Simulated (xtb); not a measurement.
# C3H7BO (SMILES BOCC=C) at GFN2-xTB (ALPB phenol, etemp 5000 K, reference state reference)

Aim: the charge distribution of C3H7BO. 

The calculation is run with xtb 6.7.1.

3 further runs of the same task are left out: 3 set aside as unsound or not needed.

## (1) Starting point

C3H7BO has 12 atoms, charge 0, and is taken as a singlet. As SMILES, `BOCC=C`. The coordinates come from a GFN2-xTB relaxation. This is one conformer, not always the lowest.

Bond lengths: B1–O2 1.320 Å, O2–C3 1.405 Å, C3–C4 1.502 Å, C4–C5 1.318 Å, B1–H6 1.183 Å, B1–H7 1.172 Å, C3–H8 1.101 Å, C3–H9 1.100 Å, C4–H10 1.081 Å, C5–H11 1.076 Å, C5–H12 1.076 Å. Some angles: B1–O2–C3 124.9°, O2–C3–C4 112.5°, C3–C4–C5 124.8°, O2–B1–H6 122.5°, O2–B1–H7 115.5°, O2–C3–H8 110.8°, O2–C3–H9 107.6°, C4–C3–H8 109.1°, C4–C3–H9 108.9°, C3–C4–H10 113.7°.

## (2) Energy and one-electron properties at GFN2-xTB (ALPB phenol, etemp 5000 K, reference state reference)

File mol.sdf:

```

     RDKit          3D

 12 11  0  0  0  0  0  0  0  0999 V2000
   -0.9844    1.3146    1.3055 B   0  0  0  0  0  0  0  0  0  0  0  0
   -0.8634    0.7293    0.1287 O   0  0  0  0  0  0  0  0  0  0  0  0
    0.3317    0.6352   -0.6033 C   0  0  0  0  0  0  0  0  0  0  0  0
    0.7706   -0.7868   -0.8084 C   0  0  0  0  0  0  0  0  0  0  0  0
    0.1503   -1.8435   -0.3220 C   0  0  0  0  0  0  0  0  0  0  0  0
   -0.0745    1.8382    1.8507 H   0  0  0  0  0  0  0  0  0  0  0  0
   -2.0585    1.2908    1.7734 H   0  0  0  0  0  0  0  0  0  0  0  0
    1.1397    1.1925   -0.1049 H   0  0  0  0  0  0  0  0  0  0  0  0
    0.1578    1.0986   -1.5852 H   0  0  0  0  0  0  0  0  0  0  0  0
    1.6673   -0.8835   -1.4049 H   0  0  0  0  0  0  0  0  0  0  0  0
   -0.7435   -1.7422    0.2685 H   0  0  0  0  0  0  0  0  0  0  0  0
    0.5069   -2.8432   -0.4982 H   0  0  0  0  0  0  0  0  0  0  0  0
  2  1  1  0
  3  2  1  0
  4  3  1  0
  5  4  2  0
  6  1  1  0
  7  1  1  0
  8  3  1  0
  9  3  1  0
 10  4  1  0
 11  5  1  0
 12  5  1  0
M  END
$$$$
```

Command:

```console
$ xtb mol.sdf --alpb phenol reference --fod --pop | tee out.txt
```

The program printed:

```text
* xtb version 6.7.1
[...]
      * Solvation model:               ALPB
        Solvent                        phenol
[...]
        Solvent mass                       9.4110E+01 g/mol
[...]
          :  # basis functions                  27          :
[...]
          :  # electrons                        28          :
[...]
          :  Hamiltonian                  GFN2-xTB          :
[...]
          :  net charge                          0          :
          :  unpaired electrons                  0          :
[...]
   *** convergence criteria satisfied after 12 iterations ***
[...]
         ::                     SUMMARY                     ::
         :::::::::::::::::::::::::::::::::::::::::::::::::::::
         :: total energy             -15.303533981271 Eh    ::
         :: total w/o Gsasa/hb       -15.295758948669 Eh    ::
         :: gradient norm              0.007660216369 Eh/a0 ::
         :: HOMO-LUMO gap              5.431215080261 eV    ::
         ::.................................................::
         :: SCC energy               -15.507394884163 Eh    ::
         :: -> isotropic ES            0.040050660255 Eh    ::
         :: -> anisotropic ES          0.005042187688 Eh    ::
         :: -> anisotropic XC          0.006088296088 Eh    ::
         :: -> dispersion             -0.005873296072 Eh    ::
         :: -> Gsolv                  -0.010739168344 Eh    ::
         ::    -> Gelec               -0.002964135742 Eh    ::
         ::    -> Gsasa               -0.008685084214 Eh    ::
         ::    -> Ghb                 -0.000271772513 Eh    ::
         ::    -> Gshift               0.001181824125 Eh    ::
[...]
        14        1.9964           -0.4082197             -11.1082 (HOMO)
        15        0.0037           -0.2086262              -5.6770 (LUMO)
[...]
     #   Z          covCN         q      C6AA      α(0)
     1   5 B        2.680     0.325    16.793     6.886
     2   8 O        1.639    -0.309    19.176     5.911
     3   6 C        3.696     0.071    19.551     6.325
     4   6 C        2.883    -0.042    29.052     8.837
     5   6 C        2.837    -0.092    30.293     9.020
     6   1 H        0.934    -0.126     6.557     4.004
     7   1 H        0.938    -0.103     5.649     3.716
     8   1 H        0.923     0.053     2.283     2.363
     9   1 H        0.923     0.068     2.107     2.270
    10   1 H        0.925     0.057     2.232     2.336
    11   1 H        0.926     0.046     2.374     2.409
    12   1 H        0.926     0.052     2.301     2.372
[...]
     #   Z sym  total        # sym  WBO       # sym  WBO       # sym  WBO
 ---------------------------------------------------------------------------
     1   5 B    3.310 --     2 O    1.349     7 H    0.957     6 H    0.956
     2   8 O    2.368 --     1 B    1.349     3 C    0.961
     3   6 C    3.935 --     4 C    1.011     2 O    0.961     8 H    0.952
                             9 H    0.949
     4   6 C    3.982 --     5 C    1.975     3 C    1.011    10 H    0.963
     5   6 C    3.984 --     4 C    1.975    12 H    0.975    11 H    0.974
     6   1 H    0.983 --     1 B    0.956
     7   1 H    0.988 --     1 B    0.957
     8   1 H    0.997 --     3 C    0.952
     9   1 H    0.995 --     3 C    0.949
    10   1 H    0.996 --     4 C    0.963
    11   1 H    0.998 --     5 C    0.974
    12   1 H    0.997 --     5 C    0.975
[...]
molecular dipole:
                 x           y           z       tot (Debye)
 q only:        0.573      -0.100      -0.409
   full:        0.659      -0.054      -0.497       2.103
molecular quadrupole (traceless):
[...]
          | TOTAL ENERGY              -15.303533981271 Eh   |
          | GRADIENT NORM               0.007660216369 Eh/α |
          | HOMO-LUMO GAP               5.431215080261 eV   |
           -------------------------------------------------
[...]
```

Standard error:

```text
normal termination of xtb
```

It also wrote fod:

```text
0.00292601
    0.00095990
    0.00041185
    0.00313538
    0.00357809
    0.00050489
    0.00041116
    0.00032246
    0.00029718
    0.00009359
    0.00009492
    0.00008789
```

Run time: 0.046 s. Hardware: 1 thread of Intel Xeon 6975P-C (Granite Rapids), shared host.

Atomic charges (e):

```csv
atom,Mulliken
B1,+0.325
O2,-0.309
C3,+0.071
C4,-0.042
C5,-0.092
H6,-0.126
H7,-0.103
H8,+0.053
H9,+0.068
H10,+0.057
H11,+0.046
H12,+0.051
```

## (3) Summary of results

Level: GFN2-xTB (ALPB phenol, etemp 5000 K, reference state reference).

| quantity | value |
| --- | --- |
| total energy | -15.30353 Eh |
| dipole moment | 2.10 D |
| HOMO energy | -11.11 eV |
| LUMO energy | -5.68 eV |
| HOMO–LUMO gap | 5.43 eV |
| dispersion energy | -15.42 kJ/mol |
| solvent term in the energy | -28.2 kJ/mol |
| mean polarisability (D4 model) | 56.4 bohr³ |

Mulliken charges run from -0.31 on O2 to +0.33 on B1.
